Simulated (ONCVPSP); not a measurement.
# An ONCV potential for Ti, from input to tests

Task: generate the file, and judge it by its errors in other configurations, its logarithmic derivatives, its ghosts and its cutoff.

Method: ONCVPSP 4.0.1.1 (patched build), PBE, scalar-relativistic.

## Step 1: Starting point

Typed settings, in words:

```
element                 : titanium (Ti, Z = 22)
type                    : optimised norm-conserving Vanderbilt (ONCV)
frozen core             : [Ne]
valence charge          : 12
reference configuration : 3s2 3p6 3d2 (charge +2)
partial waves           : 3s: rc 1.15 bohr, ncon 4, nbas 8, qcut 7.2 1/bohr, 2 projectors, debl 0.5 Ha; 3p: rc 1.55 bohr, ncon 4, nbas 7, qcut 10.9 1/bohr, 1 projector; 3d: rc 2.45 bohr, ncon 4, nbas 8, qcut 6.3 1/bohr, 1 projector
local potential         : polynomial inside 0.95 bohr (lpopt 5, dvloc0 2 Ha)
core correction         : not asked for
```

An earlier all-electron run gives the scale for the radii.

All-electron outer shells of the reference configuration (PBE, scalar-relativistic, ld1.x):

```
shell  level (eV)  outermost node (bohr)  outermost maximum (bohr)
   3s      -78.55                   0.40                      0.87
   3p      -54.77                   0.37                      0.90
   3d      -19.68                      –                      0.97
   4s      -16.90                   1.23                      2.61
   4p      -12.41                   1.35                      3.03
```

## Step 2: Generation

Input file Ti.dat:

```
# ATOM AND REFERENCE CONFIGURATION
# atsym  z   nc   nv     iexc    psfile
  Ti 22.00    3    3        4      upf
#
#   n    l    f
    1    0    2.00
    2    0    2.00
    2    1    6.00
    3    0    2.00
    3    1    6.00
    3    2    2.00
#
# PSEUDOPOTENTIAL AND OPTIMIZATION
# lmax
    2
#
#   l,   rc,      ep,       ncon, nbas, qcut
    0    1.15    0.00    4    8    7.20
    1    1.55    0.00    4    7   10.90
    2    2.45    0.00    4    8    6.30
#
# LOCAL POTENTIAL
# lloc, lpopt,  rc(5),   dvloc0
    4    5    0.95    2.00
#
# VANDERBILT-KLEINMAN-BYLANDER PROJECTORs
# l, nproj, debl
    0    2    0.50
    1    1    1.90
    2    1    3.30
#
# MODEL CORE CHARGE
# icmod, fcfact, rcfact
    0    0.00    0.00
#
# LOG DERIVATIVE ANALYSIS
# epsh1, epsh2, depsh
   -4.00    5.00    0.02
#
# OUTPUT GRID
# rlmax, drl
    6.00    0.01
#
# TEST CONFIGURATIONS
# ncnf
    4
# nvcnf
#   n    l    f
    4
    3    0    2.00
    3    1    6.00
    3    2    2.00
    4    0    2.00
#
    4
    3    0    2.00
    3    1    6.00
    3    2    2.00
    4    0    1.00
#
    3
    3    0    2.00
    3    1    6.00
    3    2    1.00
#
    4
    3    0    2.00
    3    1    5.00
    3    2    2.00
    4    0    2.00
#
```

Command:

```bash
oncvpsp.x < Ti.dat > Ti.out
```

What the program wrote to Ti.out (without the consistency checks and plot data):

```text
ONCVPSP  (Optimized Norm-Conservinng Vanderbilt PSeudopotential)
scalar-relativistic version 4.0.1.1, modified

#   n    l    f        energy (Ha)
    1    0    2.00    -1.7952514E+02
    2    0    2.00    -2.0316182E+01
    2    1    6.00    -1.6911444E+01
    3    0    2.00    -2.8866473E+00
    3    1    6.00    -2.0125714E+00
    3    2    2.00    -7.2322626E-01

Reference configufation results
  iterations    24
  all-electron total energy (Ha)   -8.52795674D+02

Begin loop to  construct optimized pseudo wave functions
and semi-local pseudopoentials for all angular momenta

WARNING wellstate: negative energy specified for n= 4 l=  0
WARNING scattering state with energy  0.25000000
WARNING will be used for the first projector

   Wellstate for l =  0  n =  5
     eigenvalue =   0.2500
     asymptotic potential =   0.7500
     half-point radius =  3.9007

Calculating optimized projector #   1

 for l=   0

    Fraction of norm inside rc  0.691297
    Optimizing pswf for qcut=   7.20 a_B^-1,  ecut=  25.91 Ha
    Residual kinetic energy error=  1.92D-03 Ha

    Energy error per electron        Cutoff
         Ha          eV             Ha
         0.01000     0.27211       20.65
         0.00100     0.02721       38.98
         0.00010     0.00272      123.71
         0.00001     0.00027      146.64

Calculating optimized projector #   2

 for l=   0

    Fraction of norm inside rc  0.031606
    Optimizing pswf for qcut=   7.20 a_B^-1,  ecut=  25.91 Ha
    Residual kinetic energy error=  4.64D-04 Ha

    Energy error per electron        Cutoff
         Ha          eV             Ha
         0.01000     0.27211       15.30
         0.00100     0.02721       23.56
         0.00010     0.00272       42.90
         0.00001     0.00027       88.48

Calculating optimized projector #   1

 for l=   1

    Fraction of norm inside rc  0.862222
    Optimizing pswf for qcut=  10.89 a_B^-1,  ecut=  59.31 Ha
    Residual kinetic energy error=  2.20D-08 Ha

    Energy error per electron        Cutoff
         Ha          eV             Ha
         0.01000     0.27211       15.46
         0.00100     0.02721       20.06
         0.00010     0.00272       24.09
         0.00001     0.00027       34.91

Calculating optimized projector #   1

 for l=   2

    Fraction of norm inside rc  0.902211
    Optimizing pswf for qcut=   6.29 a_B^-1,  ecut=  19.80 Ha
    Residual kinetic energy error=  4.58D-06 Ha

    Energy error per electron        Cutoff
         Ha          eV             Ha
         0.01000     0.27211       12.91
         0.00100     0.02721       15.54
         0.00010     0.00272       17.44
         0.00001     0.00027       19.85

Construct Vanderbilt / Kleinmman-Bylander projectors

B matrix Hermiticity error, ll=   0
   1   2   -2.3778E-04

  Orthonormal projector coefficients  1.4094E+01  2.4970E+00

Pseudoatom total energy  -56.420477

Diagnostic tests using Vanderbilt-Kleinman-Bylander pseudopotentials
  1 or more projectors used as specified by nproj input data

   l    rcore       rmatch      e in        delta e   norm test  slope test

   0   1.1521006   1.1870809  -2.8866473  -0.0000243   1.0001168   1.0001429
   0   1.1521006   1.1870809   0.2500000   0.0000070   1.0003619   1.0003619

   1   1.5537797   1.6009558  -2.0125714  -0.0000046   0.9999948   1.0000054

   2   2.4628273   2.5376041  -0.7232263  -0.0000007   0.9999970   1.0000032

 Testing for bound ghosts
   n   l    E NL Schr. Eq   E Basis Diag.   E Cutoff

   1   0       -2.886672       -2.886269    197.47

   2   1       -2.012576       -2.012540     64.34

   3   2       -0.723227       -0.723193     42.70

 Testing for highly-localized positive-energy ghosts
       l    <radius>/rc     E Basis Diag.   E Cutoff

       0        0.977933       13.521632    197.47  WARNING - GHOST(+)

Test configuration 0

   n   l     f        eae           eps        diff
   1   0  2.0000 -179.52514372
   2   0  2.0000  -20.31618171
   2   1  6.0000  -16.91144416
   3   0  2.0000   -2.88664728   -2.88667157   -2.43D-05
   3   1  6.0000   -2.01257144   -2.01257607   -4.63D-06
   3   2  2.0000   -0.72322626   -0.72322695   -6.91D-07

    Total energies and differences
      AE_ref= -8.52795674D+02  AE_tst= -8.52795674D+02  dif=  0.00D+00
      PS_ref= -5.64204771D+01  PS_tst= -5.64204771D+01  dif=  2.84D-14
      PSP excitation error= -2.84D-14

Test configuration 1

   n   l     f        eae           eps        diff
   1   0  2.0000 -178.92814636
   2   0  2.0000  -19.73206107
   2   1  6.0000  -16.32622220
   3   0  2.0000   -2.30174004   -2.29753443    4.21D-03
   3   1  6.0000   -1.42810959   -1.42456452    3.55D-03
   3   2  2.0000   -0.15651097   -0.15405285    2.46D-03
   4   0  2.0000   -0.16415853   -0.16415000    8.52D-06

    Total energies and differences
      AE_ref= -8.52795674D+02  AE_tst= -8.53564434D+02  dif= -7.69D-01
      PS_ref= -5.64204771D+01  PS_tst= -5.71888928D+01  dif= -7.68D-01
      PSP excitation error= -3.44D-04

Test configuration 2

   n   l     f        eae           eps        diff
   1   0  2.0000 -179.19977875
   2   0  2.0000  -19.99822907
   2   1  6.0000  -16.59286259
   3   0  2.0000   -2.56945398   -2.56659952    2.85D-03
   3   1  6.0000   -1.69605428   -1.69356352    2.49D-03
   3   2  2.0000   -0.41776036   -0.41612014    1.64D-03
   4   0  1.0000   -0.38038938   -0.38009506    2.94D-04

    Total energies and differences
      AE_ref= -8.52795674D+02  AE_tst= -8.53294436D+02  dif= -4.99D-01
      PS_ref= -5.64204771D+01  PS_tst= -5.69190448D+01  dif= -4.99D-01
      PSP excitation error= -1.94D-04

Test configuration 3

   n   l     f        eae           eps        diff
   1   0  2.0000 -180.15988853
   2   0  2.0000  -20.98142276
   2   1  6.0000  -17.57409133
   3   0  2.0000   -3.49278910   -3.46997932    2.28D-02
   3   1  6.0000   -2.60632768   -2.58600968    2.03D-02
   3   2  1.0000   -1.27486526   -1.24388357    3.10D-02

    Total energies and differences
      AE_ref= -8.52795674D+02  AE_tst= -8.51805360D+02  dif=  9.90D-01
      PS_ref= -5.64204771D+01  PS_tst= -5.54425736D+01  dif=  9.78D-01
      PSP excitation error=  1.24D-02

Test configuration 4

   n   l     f        eae           eps        diff
   1   0  2.0000 -179.59365475
   2   0  2.0000  -20.34147757
   2   1  6.0000  -16.94215204
   3   0  2.0000   -2.82614992   -2.84273525   -1.66D-02
   3   1  5.0000   -1.94101153   -1.95606375   -1.51D-02
   3   2  2.0000   -0.61986465   -0.60521900    1.46D-02
   4   0  2.0000   -0.44530695   -0.44632181   -1.01D-03

    Total energies and differences
      AE_ref= -8.52795674D+02  AE_tst= -8.51890271D+02  dif=  9.05D-01
      PS_ref= -5.64204771D+01  PS_tst= -5.55085549D+01  dif=  9.12D-01
      PSP excitation error= -6.52D-03
```

It took 3.7 s on 1 thread of Neoverse-N1, shared host.

The projector energies used in the s channel were -2.887, 0.250 Ha; the program set a typed value aside.

Partial waves on a coarse radial grid (AE all-electron, PS pseudo):

| r (bohr) | 3d AE | 3d PS | 3p AE | 3p PS |
| --- | --- | --- | --- | --- |
| 0.123 | 0.0536 | 0.0043 | -0.4688 | 0.0531 |
| 0.245 | 0.2162 | 0.0322 | -0.4270 | 0.1985 |
| 0.368 | 0.4055 | 0.1009 | -0.0032 | 0.4047 |
| 0.490 | 0.5660 | 0.2137 | 0.4393 | 0.6240 |
| 0.613 | 0.6850 | 0.3638 | 0.7677 | 0.8167 |
| 0.735 | 0.7608 | 0.5293 | 0.9560 | 0.9494 |
| 0.858 | 0.8000 | 0.6883 | 1.0300 | 1.0124 |
| 0.980 | 0.8102 | 0.8154 | 1.0223 | 1.0100 |
| 1.103 | 0.8001 | 0.8967 | 0.9638 | 0.9582 |
| 1.225 | 0.7763 | 0.9255 | 0.8785 | 0.8768 |
| 1.348 | 0.7434 | 0.9070 | 0.7810 | 0.7807 |
| 1.470 | 0.7055 | 0.8533 | 0.6829 | 0.6829 |
| 1.593 | 0.6644 | 0.7791 | 0.5885 | 0.5885 |
| 1.715 | 0.6225 | 0.6996 | 0.5026 | 0.5026 |
| 1.838 | 0.5802 | 0.6243 | 0.4251 | 0.4251 |
| 1.960 | 0.5392 | 0.5600 | 0.3578 | 0.3578 |
| 2.083 | 0.4992 | 0.5065 | 0.2990 | 0.2990 |
| 2.205 | 0.4612 | 0.4628 | 0.2492 | 0.2492 |
| 2.328 | 0.4248 | 0.4249 | 0.2065 | 0.2065 |
| 2.450 | 0.3906 | 0.3906 | 0.1708 | 0.1708 |
| 2.573 | 0.3582 | 0.3582 | 0.1407 | 0.1407 |
| 2.695 | 0.3281 | 0.3281 | 0.1157 | 0.1157 |
| 2.818 | 0.2997 | 0.2997 | 0.0948 | 0.0948 |
| 2.940 | 0.2735 | 0.2735 | 0.0777 | 0.0777 |
| 3.063 | 0.2490 | 0.2490 | 0.0634 | 0.0634 |
| 3.185 | 0.2264 | 0.2264 | 0.0517 | 0.0517 |

## Step 3: The configuration tests of the same run

Excitation and ionisation energies from 3s2 3p6 3d2, with the error of the potential.

| valence configuration | charge | ΔE all-electron (eV) | error AE − PS (meV) |
| --- | --- | --- | --- |
| 3s2 3p6 3d2 4s2 | 0 | -20.919 | -9.4 |
| 3s2 3p6 3d2 4s1 | +1 | -13.572 | -5.3 |
| 3s2 3p6 3d1 | +3 | 26.948 | +337 |
| 3s2 3p5 3d2 4s2 | +1 | 24.637 | -177 |

## Step 4: Does it scatter like the atom?

Taken from the files of the generation run. The phase is arctan(r·R′/R) of the radial function R, unwrapped, with energies in Ha. A pole is an energy at which the radial function vanishes at the test radius. The pseudo phase is shifted by a multiple of π to meet the all-electron one at the reference energy. Levels narrower than the energy grid can be missing from the poles. The last column is the largest difference on the grid between −0.5 and +0.5 Ha.

| channel | radius (bohr) | reference (Ha) | poles AE | poles PS | window around the reference with phases within 0.05 rad (Ha) | largest difference near zero (rad) |
| --- | --- | --- | --- | --- | --- | --- |
| s | 1.17 | -2.89 | 0.02 | 0.02 | the whole range | 0.000 |
| p | 1.57 | -2.01 | -1.27 | -1.27 | below 0.9 | 0.018 |
| d | 2.49 | -0.72 | -0.57, 2.01 | -0.57, 2.88 | below -0.2 | 0.596 |

Phases (rad) along the scan:

| E (Ha) | d AE | d PS | p AE | p PS |
| --- | --- | --- | --- | --- |
| -3.98 | 1.391 | 1.391 | 1.079 | 1.077 |
| -3.50 | 1.374 | 1.374 | 0.920 | 0.918 |
| -3.02 | 1.352 | 1.352 | 0.529 | 0.525 |
| -2.54 | 1.321 | 1.321 | -0.472 | -0.474 |
| -2.06 | 1.271 | 1.272 | -1.206 | -1.206 |
| -1.58 | 1.175 | 1.178 | -1.474 | -1.475 |
| -1.10 | 0.820 | 0.835 | -1.612 | -1.614 |
| -0.62 | -1.493 | -1.489 | -1.710 | -1.714 |
| -0.14 | -2.037 | -1.965 | -1.801 | -1.810 |
| 0.34 | -3.334 | -2.738 | -1.907 | -1.926 |
| 0.82 | -4.338 | -4.046 | -2.060 | -2.102 |
| 1.30 | -4.568 | -4.429 | -2.325 | -2.434 |
| 1.78 | -4.674 | -4.568 | -2.845 | -3.099 |
| 2.26 | -4.753 | -4.644 | -3.570 | -3.814 |
| 2.74 | -4.841 | -4.699 | -4.042 | -4.186 |
| 3.22 | -5.011 | -4.747 | -4.277 | -4.369 |
| 3.70 | -5.890 | -4.804 | -4.407 | -4.474 |
| 4.18 | -7.426 | -4.902 | -4.489 | -4.543 |
| 4.66 | -7.666 | -5.263 | -4.546 | -4.594 |

## Step 5: Plane-wave cutoff and ghosts

Read off the output, the cutoffs (Ha) at which the residual kinetic energy of the hardest occupied pseudo-wave falls to 1 and 0.1 mHa per electron: 39 Ha and 124 Ha.

The program's own ghost test: no bound ghost flagged; GHOST(+) flagged for s at 367.9 eV.

Cutoff (Ha) at which the first wave of each channel reaches a given error (Ha per electron):

| error | s | p | d |
| --- | --- | --- | --- |
| 1.0e-02 | 20.6 | 15.5 | 12.9 |
| 3.2e-03 | 24.2 | 17.9 | 14.3 |
| 1.0e-03 | 39.0 | 20.1 | 15.5 |
| 3.2e-04 | 101.8 | 22.2 | 16.5 |
| 1.0e-04 | 123.7 | 24.1 | 17.4 |
| 3.2e-05 | 135.0 | 26.4 | 18.5 |
| 1.0e-05 | 146.6 | 34.9 | 19.9 |

## Step 6: Outcome

```
                                                quantity                      value
  cutoffs for 1 and 0.1 mHa per electron, occupied waves           39 Ha and 124 Ha
                                            bound ghosts                 none found
                                          GHOST(+) flags                s at 368 eV
                            largest test error (AE − PS)  +337 meV, for 3s2 3p6 3d1
largest phase difference near zero energy, channels read                  0.596 rad
                 projector energies reset by the program        s: -2.887, 0.250 Ha
```

In words: The worst unpolarised test, 3s2 3p6 3d1, is off by 337 meV on 26.9 eV; by total energies transferability rates as poor. By its cutoff, 39 Ha for the looser tolerance, it is hard. The tighter tolerance needs 124 Ha, and converged work needs a cutoff nearer that. At the looser tolerance the 3s wave is the slowest; 3p needs 20 Ha. It is free of bound ghosts as far as tested. Of the channels read, d scatters worst near zero energy, by up to 0.60 rad. The program also flags highly localised states, GHOST(+) (s). These are tests on the free atom; a crystal test is still owed.
